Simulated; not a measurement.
# Ge: structure types compared, part 3 of 4

Which of 2 starting structures gives the lowest energy for Ge? Each is relaxed alike.

DFT PBE, scalar-relativistic, plane waves, PAW.

## (7) Coarse relaxation (candidate B)

input.yaml reads:

```yaml
crystal:
  lattice:
    - [5.3130853233, 0.0, 0.0]
    - [-2.6565426616, 4.6012668624, 0.0]
    - [0.0, 0.0, 3.2571523069]
  atoms:
    - { symbol: Ge, position: [0.0, 0.0, 0.0] }
    - { symbol: Ge, position: [0.3333333333, 0.6666666667, 0.5] }
    - { symbol: Ge, position: [0.6666666667, 0.3333333333, 0.5] }
basis:
  ecutwfc: 420
kpoints:
  mp_grid: { grid: [6, 6, 6] }
hamiltonian:
  xc: pbe
scf:
  occupations: { method: gaussian, width: 0.1 }
  lower_state_search: "off"
output:
  forces: true
  stress: true
  eigenvalues: true
relax:
  adjacent_minimum: "off"
  f_tol: 0.04
  max_steps: 70
  cell: { stress_tol: 0.4 }
```

The program printed:

```text
Warning: RAYON_NUM_THREADS=1 ignored (pool sized by the plan → 1); use --threads N
Engine: dft, aarch64-unknown-linux-gnu
Pseudopotentials: kind: paw
Pseudopotential: Ge, paw, valence charge 14, recommended cutoff 420 eV (normal), Ge.paw
Functional definition: PBE
  parameter kappa = 0.804
  parameter beta = 0.06672455060314922
  exchange = pbe_x(kappa = kappa, mu = beta*pi^2/3)
  correlation = pbe_c(beta = beta)
Crystal: 3 atoms, lattice volume = 79.627 Å³
Basis set: ecut = 420 eV, 1577 PW (Γ), exchange–correlation on 72×72×48 points (8 copies of the dense FFT grid, shifted against one another)
Bands: 26, of which v1, the nominal top of the filled ones, is band 21 counted from 1 (20 counted from 0)
Symmetry: 24 space group operations
Space group: P6/mmm (ITA 191), of the structure as read, at distance tolerance 4.3e-5 Å
k-points: 28 of 216
Non-local potential: Ge, projectors of the file, l = 0: 2, l = 1: 2, l = 2: 3, l = 3: 1
PAW form: soft (Blöchl's): semilocal exchange-correlation on the pseudo side does not see the compensation charge
PAW one-centre angular grid: Ge, 590 points (default); XC on 64 Gauss nodes
Initial density: superposition of atomic densities (neutral atoms: chi_scale 0, normalization atom), corrected by the library's trained network
Initial wavefunctions: pseudopotential atomic-orbital guess
Functional: x = pbe(κ = 0.804, μ = 0.2195149727645171), c = pbe(β = 0.06672455060314922)
SCF iter   1: F=—  HF=-12883.099538 eV  |F-HF|=—  |Δ(HF+E_count)|=         —  Δρ=1.77e-3  dr2=4.70e-3  ethr=1.77e-3  ⟨swp⟩=5.6  Hψ=2669  notcnv=0
preconditioner: auto → Resta (q_TF=auto, 2.452 Å⁻¹)  ε∞=2.6  [insulator: Δε(μ)=0.150 eV  Ē_g=21.474 eV  σ=0.100 eV  W_gap=0.52  n_scr=26 (ndim 8)  ℏωp=27.0 eV  f_vac=0.000  D(μ)=1.22/eV (n_scr^D=6)  ε∞_Penn≈2.6]
SCF iter   2: F=—  HF=-12883.097360 eV  |F-HF|=—  |Δ(HF+E_count)|=   2.18e-3  Δρ=9.51e-4  dr2=1.09e-3  ethr=1.12e-5  ⟨swp⟩=2.0  Hψ=1083  notcnv=0
SCF iter   3: F=—  HF=-12883.097164 eV  |F-HF|=—  |Δ(HF+E_count)|=   1.96e-4  Δρ=2.91e-4  dr2=1.26e-4  ethr=2.60e-6  ⟨swp⟩=2.0  Hψ=1301  notcnv=0
SCF iter   4: F=—  HF=-12883.097109 eV  |F-HF|=—  |Δ(HF+E_count)|=   5.49e-5  Δρ=6.04e-5  dr2=2.51e-6  ethr=3.00e-7  ⟨swp⟩=2.0  Hψ=1300  notcnv=0
SCF iter   5: F=—  HF=-12883.097019 eV  |F-HF|=—  |Δ(HF+E_count)|=   8.99e-5  Δρ=2.74e-5  dr2=4.62e-7  ethr=5.97e-9  ⟨swp⟩=2.2  Hψ=1279  notcnv=0
SCF iter   6: F=-12883.097019 eV  HF=-12883.097019 eV  |F-HF|=1.05e-7  |Δ(HF+E_count)|=   1.63e-7  Δρ=1.04e-5  dr2=9.12e-8  ethr=2.38e-10  ⟨swp⟩=5.9  Hψ=2920  notcnv=0
SCF 1 converged in 6 iterations: F = -12883.097019 eV  dr2 = 9.12e-8
relax step   1: F+E_penalty+E_count = -12883.09701882 eV  Δ(F+E_penalty+E_count) = +0.000e0 eV  max|allowed force component| = 1.727e-16 eV/Å  Δτ_max = 0.0000 Å  P = -10.428 GPa  Ω = 79.627 Å³  (6 SCF iters, dr2 threshold 1.00e-7 eV, accepted)
Crystal: 3 atoms, lattice volume = 70.067 Å³
Basis set: ecut = 420 eV, 1373 PW (Γ), exchange–correlation on 72×72×48 points (8 copies of the dense FFT grid, shifted against one another)
Initial density: handed on by an earlier stage of this run
Initial wavefunctions: those handed on with the density
iter 1 solved again at ethr=4.84e-6 eV; its pass at ethr=3.10e-3 eV (dr2=2.03e-3 eV) is discarded
SCF iter   1: F=—  HF=-12883.672873 eV  |F-HF|=—  |Δ(HF+E_count)|=         —  Δρ=1.55e-3  dr2=2.06e-3  ethr=4.84e-6  ⟨swp⟩=2.1  Hψ=4030  notcnv=0
preconditioner: auto → Resta (q_TF=auto, 2.505 Å⁻¹)  ε∞=2.7  [insulator: Δε(μ)=0.234 eV  Ē_g=21.820 eV  σ=0.100 eV  W_gap=0.65  n_scr=26 (ndim 8)  ℏωp=28.7 eV  f_vac=0.000  D(μ)=1.00/eV (n_scr^D=6)  ε∞_Penn≈2.7]
SCF iter   2: F=—  HF=-12883.672829 eV  |F-HF|=—  |Δ(HF+E_count)|=   4.39e-5  Δρ=8.74e-4  dr2=3.55e-4  ethr=4.84e-6  ⟨swp⟩=1.8  Hψ=761  notcnv=0
SCF iter   3: F=—  HF=-12883.672948 eV  |F-HF|=—  |Δ(HF+E_count)|=   1.19e-4  Δρ=2.90e-4  dr2=5.33e-5  ethr=8.46e-7  ⟨swp⟩=2.0  Hψ=886  notcnv=0
SCF iter   4: F=—  HF=-12883.672900 eV  |F-HF|=—  |Δ(HF+E_count)|=   4.82e-5  Δρ=6.72e-5  dr2=3.01e-6  ethr=1.27e-7  ⟨swp⟩=2.0  Hψ=1314  notcnv=0
SCF iter   5: F=-12883.672900 eV  HF=-12883.672900 eV  |F-HF|=1.29e-7  |Δ(HF+E_count)|=   3.95e-8  Δρ=1.99e-5  dr2=2.31e-7  ethr=7.14e-10  ⟨swp⟩=2.6  Hψ=2850  notcnv=0
SCF 2 converged in 5 iterations: F = -12883.672900 eV  dr2 = 2.31e-7
relax step   2: F+E_penalty+E_count = -12883.67289966 eV  Δ(F+E_penalty+E_count) = -5.759e-1 eV  max|allowed force component| = 6.168e-17 eV/Å  Δτ_max = 0.0000 Å  P = -8.143 GPa  Ω = 70.067 Å³  energy of the carried Pulay correction = +1.364e-3 eV  (5 SCF iters, dr2 threshold 3.00e-7 eV, accepted)
Crystal: 3 atoms, lattice volume = 62.735 Å³
Basis set: ecut = 420 eV, 1251 PW (Γ), exchange–correlation on 72×72×48 points (8 copies of the dense FFT grid, shifted against one another)
iter 1 solved again at ethr=6.57e-6 eV; its pass at ethr=3.10e-3 eV (dr2=2.76e-3 eV) is discarded
SCF iter   1: F=—  HF=-12883.987133 eV  |F-HF|=—  |Δ(HF+E_count)|=         —  Δρ=2.08e-3  dr2=2.85e-3  ethr=6.57e-6  ⟨swp⟩=1.5  Hψ=3744  notcnv=0
preconditioner: auto → Kerker (q_TF=auto, 2.552 Å⁻¹)  [metal: Δε(μ)=0.156 eV  Ē_g=22.211 eV  σ=0.100 eV  W_gap=0.49  n_scr=14 (ndim 8)  ℏωp=30.4 eV  f_vac=0.000  D(μ)=0.77/eV (n_scr^D=6)]
SCF iter   2: F=—  HF=-12883.987112 eV  |F-HF|=—  |Δ(HF+E_count)|=   2.07e-5  Δρ=1.37e-3  dr2=1.23e-3  ethr=6.57e-6  ⟨swp⟩=1.0  Hψ=728  notcnv=0
SCF iter   3: F=—  HF=-12883.987079 eV  |F-HF|=—  |Δ(HF+E_count)|=   3.31e-5  Δρ=2.56e-4  dr2=3.06e-5  ethr=2.93e-6  ⟨swp⟩=2.4  Hψ=1199  notcnv=0
SCF iter   4: F=—  HF=-12883.987064 eV  |F-HF|=—  |Δ(HF+E_count)|=   1.54e-5  Δρ=9.48e-5  dr2=4.87e-6  ethr=7.28e-8  ⟨swp⟩=2.0  Hψ=1313  notcnv=0
SCF iter   5: F=-12883.987066 eV  HF=-12883.987066 eV  |F-HF|=1.24e-7  |Δ(HF+E_count)|=   2.35e-6  Δρ=1.87e-5  dr2=2.85e-7  ethr=7.14e-10  ⟨swp⟩=3.1  Hψ=3040  notcnv=0
SCF 3 converged in 5 iterations: F = -12883.987066 eV  dr2 = 2.85e-7
relax step   3: F+E_penalty+E_count = -12883.98706610 eV  Δ(F+E_penalty+E_count) = -3.142e-1 eV  max|allowed force component| = 1.527e-16 eV/Å  Δτ_max = 0.0000 Å  P = -4.254 GPa  Ω = 62.735 Å³  energy of the carried Pulay correction = +2.530e-3 eV  (5 SCF iters, dr2 threshold 3.00e-7 eV, accepted)
Crystal: 3 atoms, lattice volume = 57.307 Å³
Basis set: ecut = 420 eV, 1143 PW (Γ), exchange–correlation on 72×72×48 points (8 copies of the dense FFT grid, shifted against one another)
iter 1 solved again at ethr=5.25e-6 eV; its pass at ethr=3.10e-3 eV (dr2=2.20e-3 eV) is discarded
SCF iter   1: F=—  HF=-12884.059278 eV  |F-HF|=—  |Δ(HF+E_count)|=         —  Δρ=1.98e-3  dr2=2.26e-3  ethr=5.25e-6  ⟨swp⟩=1.2  Hψ=3647  notcnv=0
preconditioner: auto → none  [insulator: Δε(μ)=0.232 eV  Ē_g=22.559 eV  σ=0.100 eV  W_gap=0.64  n_scr=8 (ndim 8)  ℏωp=31.8 eV  f_vac=0.000  D(μ)=1.12/eV (n_scr^D=6)  ε∞_Penn≈3.0]
SCF iter   2: F=—  HF=-12884.059223 eV  |F-HF|=—  |Δ(HF+E_count)|=   5.57e-5  Δρ=9.72e-4  dr2=3.84e-4  ethr=5.25e-6  ⟨swp⟩=1.5  Hψ=754  notcnv=0
SCF iter   3: F=—  HF=-12884.059315 eV  |F-HF|=—  |Δ(HF+E_count)|=   9.20e-5  Δρ=1.19e-4  dr2=5.71e-6  ethr=9.14e-7  ⟨swp⟩=2.8  Hψ=1318  notcnv=0
SCF iter   4: F=—  HF=-12884.059326 eV  |F-HF|=—  |Δ(HF+E_count)|=   1.18e-5  Δρ=4.72e-5  dr2=6.43e-7  ethr=1.36e-8  ⟨swp⟩=2.0  Hψ=1321  notcnv=0
iter 5 did not close the SCF: its close was put off for the readings that it lacked (scf_convergence_deferred on its scf_iter line)
SCF iter   5: F=-12884.059326 eV  HF=-12884.059326 eV  |F-HF|=2.39e-9  |Δ(HF+E_count)|=   8.40e-8  Δρ=4.98e-6  dr2=7.38e-9  ethr=1.53e-9  ⟨swp⟩=2.0  Hψ=1319  notcnv=0
SCF iter   6: F=-12884.059326 eV  HF=-12884.059326 eV  |F-HF|=1.46e-10  |Δ(HF+E_count)|=   5.43e-9  Δρ=9.36e-7  dr2=3.07e-10  ethr=1.76e-11  ⟨swp⟩=1.0  Hψ=2163  notcnv=0
SCF 4 converged in 6 iterations: F = -12884.059326 eV  dr2 = 3.07e-10
relax step   4: F+E_penalty+E_count = -12884.05932645 eV  Δ(F+E_penalty+E_count) = -7.226e-2 eV  max|allowed force component| = 7.093e-17 eV/Å  Δτ_max = 0.0000 Å  P = +0.857 GPa  Ω = 57.307 Å³  energy of the carried Pulay correction = +3.477e-3 eV  (6 SCF iters, dr2 threshold 3.00e-7 eV, accepted)
Crystal: 3 atoms, lattice volume = 57.998 Å³
iter 1 solved again at ethr=1.54e-7 eV; its pass at ethr=3.10e-3 eV (dr2=6.46e-5 eV) is discarded
SCF iter   1: F=—  HF=-12884.062263 eV  |F-HF|=—  |Δ(HF+E_count)|=         —  Δρ=3.29e-4  dr2=6.82e-5  ethr=1.54e-7  ⟨swp⟩=2.8  Hψ=3950  notcnv=0
preconditioner: auto → none  [insulator: Δε(μ)=0.246 eV  Ē_g=22.542 eV  σ=0.100 eV  W_gap=0.73  n_scr=14 (ndim 8)  ℏωp=31.6 eV  f_vac=0.000  D(μ)=1.11/eV (n_scr^D=6)  ε∞_Penn≈3.0]
SCF iter   2: F=—  HF=-12884.062265 eV  |F-HF|=—  |Δ(HF+E_count)|=   1.49e-6  Δρ=1.33e-4  dr2=8.79e-6  ethr=1.54e-7  ⟨swp⟩=1.8  Hψ=765  notcnv=0
iter 3 did not close the SCF: its close was put off for the readings that it lacked (scf_convergence_deferred on its scf_iter line)
SCF iter   3: F=-12884.062265 eV  HF=-12884.062265 eV  |F-HF|=2.56e-8  |Δ(HF+E_count)|=   1.16e-7  Δρ=1.75e-5  dr2=1.03e-7  ethr=2.09e-8  ⟨swp⟩=2.5  Hψ=1098  notcnv=0
iter 4 did not close the SCF: its close was put off for the readings that it lacked (scf_convergence_deferred on its scf_iter line)
SCF iter   4: F=-12884.062265 eV  HF=-12884.062265 eV  |F-HF|=2.34e-8  |Δ(HF+E_count)|=   5.18e-8  Δρ=8.65e-6  dr2=1.92e-8  ethr=2.45e-10  ⟨swp⟩=2.0  Hψ=1323  notcnv=0
iter 5 did not close the SCF: its close was put off for the readings that it lacked (scf_convergence_deferred on its scf_iter line)
SCF iter   5: F=-12884.062265 eV  HF=-12884.062265 eV  |F-HF|=2.53e-10  |Δ(HF+E_count)|=   5.65e-9  Δρ=1.06e-6  dr2=4.81e-10  ethr=4.57e-11  ⟨swp⟩=2.0  Hψ=1314  notcnv=0
SCF iter   6: F=-12884.062265 eV  HF=-12884.062265 eV  |F-HF|=3.64e-12  |Δ(HF+E_count)|=  1.18e-10  Δρ=7.98e-8  dr2=4.18e-12  ethr=1.14e-12  ⟨swp⟩=1.0  Hψ=2160  notcnv=0
SCF 5 converged in 6 iterations: F = -12884.062265 eV  dr2 = 4.18e-12
relax step   5: F+E_penalty+E_count = -12884.06226462 eV  Δ(F+E_penalty+E_count) = -2.938e-3 eV  max|allowed force component| = 2.853e-17 eV/Å  Δτ_max = 0.0000 Å  P = +0.021 GPa  Ω = 57.998 Å³  energy of the carried Pulay correction = +3.350e-3 eV  (6 SCF iters, dr2 threshold 3.00e-7 eV, accepted)
Basis set: ecut = 420 eV, 1143 PW (Γ), exchange–correlation on 72×72×40 points (8 copies of the dense FFT grid, shifted against one another)
Initial wavefunctions: pseudopotential atomic-orbital guess (no wavefunctions were taken with the density)
iter 1 solved again at ethr=8.11e-9 eV; its pass at ethr=3.10e-3 eV (dr2=3.41e-6 eV) is discarded
SCF iter   1: F=—  HF=-12884.058937 eV  |F-HF|=—  |Δ(HF+E_count)|=         —  Δρ=1.73e-4  dr2=3.72e-6  ethr=8.11e-9  ⟨swp⟩=3.0  Hψ=4465  notcnv=0
preconditioner: auto → none  [insulator: Δε(μ)=0.248 eV  Ē_g=22.539 eV  σ=0.100 eV  W_gap=0.73  n_scr=14 (ndim 8)  ℏωp=31.6 eV  f_vac=0.000  D(μ)=1.11/eV (n_scr^D=6)  ε∞_Penn≈3.0]
SCF iter   2: F=—  HF=-12884.058978 eV  |F-HF|=—  |Δ(HF+E_count)|=   4.11e-5  Δρ=1.53e-4  dr2=5.35e-6  ethr=8.11e-9  ⟨swp⟩=2.0  Hψ=1322  notcnv=0
SCF iter   3: F=—  HF=-12884.058982 eV  |F-HF|=—  |Δ(HF+E_count)|=   3.56e-6  Δρ=3.18e-5  dr2=1.40e-7  ethr=8.11e-9  ⟨swp⟩=2.1  Hψ=1301  notcnv=0
SCF iter   4: F=—  HF=-12884.058982 eV  |F-HF|=—  |Δ(HF+E_count)|=   2.56e-7  Δρ=6.11e-6  dr2=1.03e-8  ethr=3.32e-10  ⟨swp⟩=2.0  Hψ=1323  notcnv=0
iter 5 did not close the SCF: its close was put off for the readings that it lacked (scf_convergence_deferred on its scf_iter line)
SCF iter   5: F=-12884.058982 eV  HF=-12884.058982 eV  |F-HF|=2.00e-11  |Δ(HF+E_count)|=   1.34e-9  Δρ=1.84e-7  dr2=2.73e-11  ethr=2.45e-11  ⟨swp⟩=2.3  Hψ=1334  notcnv=0
SCF iter   6: F=-12884.058982 eV  HF=-12884.058982 eV  |F-HF|=1.82e-12  |Δ(HF+E_count)|=  1.09e-11  Δρ=5.27e-8  dr2=1.06e-12  ethr=1.00e-12  ⟨swp⟩=2.0  Hψ=1773  notcnv=0
SCF 6 converged in 6 iterations: F = -12884.058982 eV  dr2 = 1.06e-12
relax step   6: F+E_penalty+E_count = -12884.05898197 eV  Δ(F+E_penalty+E_count) = +3.283e-3 eV  max|allowed force component| = 3.701e-17 eV/Å  Δτ_max = 0.0000 Å  P = +0.008 GPa  Ω = 57.998 Å³  stress off target by 2.45e-1 GPa  SCF on the basis re-selected at this cell (its energy is not comparable with the rows above)  (6 SCF iters)
basis re-selected at this cell: Δ(F+E_penalty+E_count) = +3.283e-3 eV, ΔP = -0.013 GPa vs the last step (what re-selecting the basis moved, of the pressure what is left beyond the Pulay correction that the steps carried, after the strain that the cell walked since its last selection, with what the two solves' SCF thresholds leave and, on support functions, any second-order correction that the steps lacked; it is no measure of the basis error at this ecutwfc). The dense FFT grid was sized anew with the basis: this SCF ran on 36×36×20 points, the steps before it on 36×36×24, so part of this shift can come from that change (see relax.cell in the input reference). This SCF's stress stands 2.45e-1 GPa from its target on what of the cell is left free (relax.cell.stress_tol is 4.00e-1 GPa) and its largest allowed force component is 3.70e-17 eV/Å (relax.f_tol is 4.00e-2 eV/Å): within both
SCF converged after 6 iterations
Free energy (F): -12884.058982 eV
Harris-Foulkes:  -12884.058982 eV  (|F-HF|=1.82e-12)
Internal energy: -12884.053446 eV  (E = F + TS)
E sigma→0 (E₀):  -12884.056214 eV
Entropy (-TS):   -0.005536 eV (-1.845 meV/atom)
Fermi energy:    10.953162 eV
--- Per-component energies (eV) ---
  E_band       = -353.555254
  E_kinetic    = 329.812629
  E_local      = -6453.759210  (includes V_loc(G=0)·N_el)
  E_nonlocal   = 1245.066245
  E_hartree    = 2818.354198
  E_xc         = -226.480366
  E_vxc        = -193.121551  (∫ρ·V_xc dr)
  E_paw        = -6048.469966  (= ΣΔE_a)
  E_vpaw       = -918.262644  (= ΣTr[D̂ρ^β])
  E_aug_tail   = 0.000880  (compensation charges beyond the density's cutoff)
  E_ewald      = -4548.577857
  E_smearing   = -0.005536  (= −TS)
  E_closure    = -0.000000  (closes the sum)
  Σ components = -12884.058982   (vs F -12884.058982, Δ=0.00e0)
--- Forces (eV/Å), atoms counted from 1 ---
  atom   1  Ge     0.00000000     0.00000000     0.00000000
  atom   2  Ge    -0.00000000     0.00000000     0.00000000
  atom   3  Ge     0.00000000    -0.00000000     0.00000000
  max |Σ_I F_I| component: 2.78e-17 eV/Å
--- Stress (GPa, compression-positive) ---
        0.134444      -0.000000       0.000000
       -0.000000       0.134444       0.000000
        0.000000       0.000000      -0.245414
  P = ⅓ Tr σ = 0.0078 GPa (0.078 kbar)
--- Band table (eV; the first three rows and the last of 28) ---
  k-point 0: bands = ["-14.2098", "-14.1515", "-14.1515", "-14.1086", "-14.1086", "-13.9680", "-13.9096", "-13.8824", "-13.8824", "-13.8451", "-13.8451", "-13.8380", "-13.8380", "-13.8126", "-13.8126", "-2.2429", "4.0148", "4.3295", "7.5731", "7.5731", "7.6674", "7.6674", "15.4337", "19.2565", "19.2748", "19.2748"]
  k-point 1: bands = ["-14.1733", "-14.1513", "-14.1513", "-14.1232", "-14.1232", "-13.9335", "-13.8813", "-13.8813", "-13.8720", "-13.8577", "-13.8577", "-13.8358", "-13.8358", "-13.8236", "-13.8236", "-1.7294", "4.4237", "4.8181", "8.0453", "8.0453", "8.1972", "8.1972", "11.4300", "17.0264", "17.1872", "18.6557"]
  k-point 2: bands = ["-14.1516", "-14.1516", "-14.1513", "-14.1513", "-14.1004", "-13.8845", "-13.8845", "-13.8768", "-13.8768", "-13.8647", "-13.8495", "-13.8495", "-13.8277", "-13.8277", "-13.7965", "-0.2025", "4.9527", "6.2719", "7.8076", "9.3187", "9.3187", "9.7529", "9.7529", "12.6551", "12.8244", "15.7093"]
  k-point 27: bands = ["-14.1623", "-14.1623", "-14.1454", "-14.1454", "-14.0675", "-13.9169", "-13.9058", "-13.8813", "-13.8813", "-13.8705", "-13.8705", "-13.8548", "-13.7892", "-13.7750", "-13.7750", "4.0601", "4.0601", "4.4004", "5.9076", "6.7484", "6.7484", "12.2837", "13.7115", "13.7115", "13.7631", "13.7631"]
--- Relaxed structure (5 steps of the walk, 5 accepted, 1 SCFs on fresh bases) ---
  F+E_penalty+E_count = -12884.05898197 eV   max|allowed force component| = 3.701e-17 eV/Å   (the final SCF, on the basis selected at the relaxed cell)
  cell:  # Å, volume = 57.9977 Å³
    - [4.866250677129615, -2.6439728238576737e-11, 0.0]
    - [-2.43312533854191, 4.214296707590693, 0.0]
    - [0.0, 0.0, 2.8280775563142]
  atoms:
    - { symbol: Ge, position: [-2.1155720742879536e-34, -7.673694376635799e-35, 0.0] }
    - { symbol: Ge, position: [0.3333333333333333, 0.6666666666666665, 0.49999999999999994] }
    - { symbol: Ge, position: [0.6666666666666666, 0.33333333333333326, 0.49999999999999994] }
```

Wall time 18 s (1 thread of an Arm CPU, shared host); peak memory 0.42 GiB.

Step by step:

```
step  energy from step 1 (eV/cell)  largest force component (eV/Å)  pressure (GPa)  volume (Å³)
   1                        0.0000                          0.0000          -10.43        79.63
   2                       -0.5759                          0.0000           -8.14        70.07
   3                       -0.8900                          0.0000           -4.25        62.74
   4                       -0.9623                          0.0000            0.86        57.31
   5                       -0.9652                          0.0000            0.02        58.00
   6                       -0.9620                          0.0000            0.01        58.00
```

Step 1 is the start. Step 6 repeats the geometry before it on a plane-wave basis chosen anew for that cell, so its energy need not be comparable with the rows above.

|  | before | after | change |
| --- | --- | --- | --- |
| a (Å) | 5.313 | 4.866 | -8.4 % |
| b (Å) | 5.313 | 4.866 | -8.4 % |
| c (Å) | 3.257 | 2.828 | -13.2 % |
| volume (Å³/atom) | 26.54 | 19.33 | -27.2 % |
| shortest distance (Å) | 3.068 | 2.810 | -8.4 % |
| space group (0.01 Å) | P6/mmm | P6/mmm | same |

The run keeps the 24 symmetry operations of the start, so it could not have lowered the symmetry.

(Continued in part 4 of 4.)
